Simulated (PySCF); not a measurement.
# C8H9Cl: the cost of one run

Programs: PySCF 2.14.0, with routines of our own; each step states its level. All values are computed. Atoms count from 0.

### 1 The starting structure

18 atoms, charge 0, multiplicity 1; geometry from: GFN2-xTB.

### 2 Magnetic properties: GIAO B97-2/pcSseg-1

The job: settings as JSON, then the geometry in Å.

```
{"job": {"kind": "mag", "xc": "B97-2", "basis": "pcSseg-1", "isotopologues": 0}, "charge": 0, "multiplicity": 1}
C      2.377642    -1.604926     0.020627
C      1.893965    -0.702016    -0.825956
C      0.655013     0.019765    -0.646873
C      0.096730     0.854539    -1.535325
C     -1.175870     1.477971    -1.045589
C     -1.376078     0.823706     0.308035
Cl    -2.101035     1.810353     1.564268
C     -1.578355    -0.655587     0.336921
C     -0.199316    -0.082066     0.568638
H      3.306703    -2.113680    -0.168477
H      1.861702    -1.871718     0.926723
H      2.433681    -0.467141    -1.734445
H      0.492569     1.088715    -2.508348
H     -2.013217     1.286570    -1.721039
H     -1.070688     2.561939    -0.948502
H     -2.090919    -1.074195     1.189615
H     -1.778636    -1.160809    -0.596875
H      0.257351    -0.185102     1.540187
```

Level: GIAO B97-2/pcSseg-1 magnetisability, rotational g tensor and spin-rotation constants, non-relativistic, gas phase.

On the command line:

```
> OMP_NUM_THREADS=1 python excited_run.py task.json out
```

This one command runs all jobs of the session in turn.

Q: Estimate the wall time and peak memory of this first job on 1 thread of Arm Neoverse N1, shared host.

About 75 s, with a peak of 0.91 GiB.
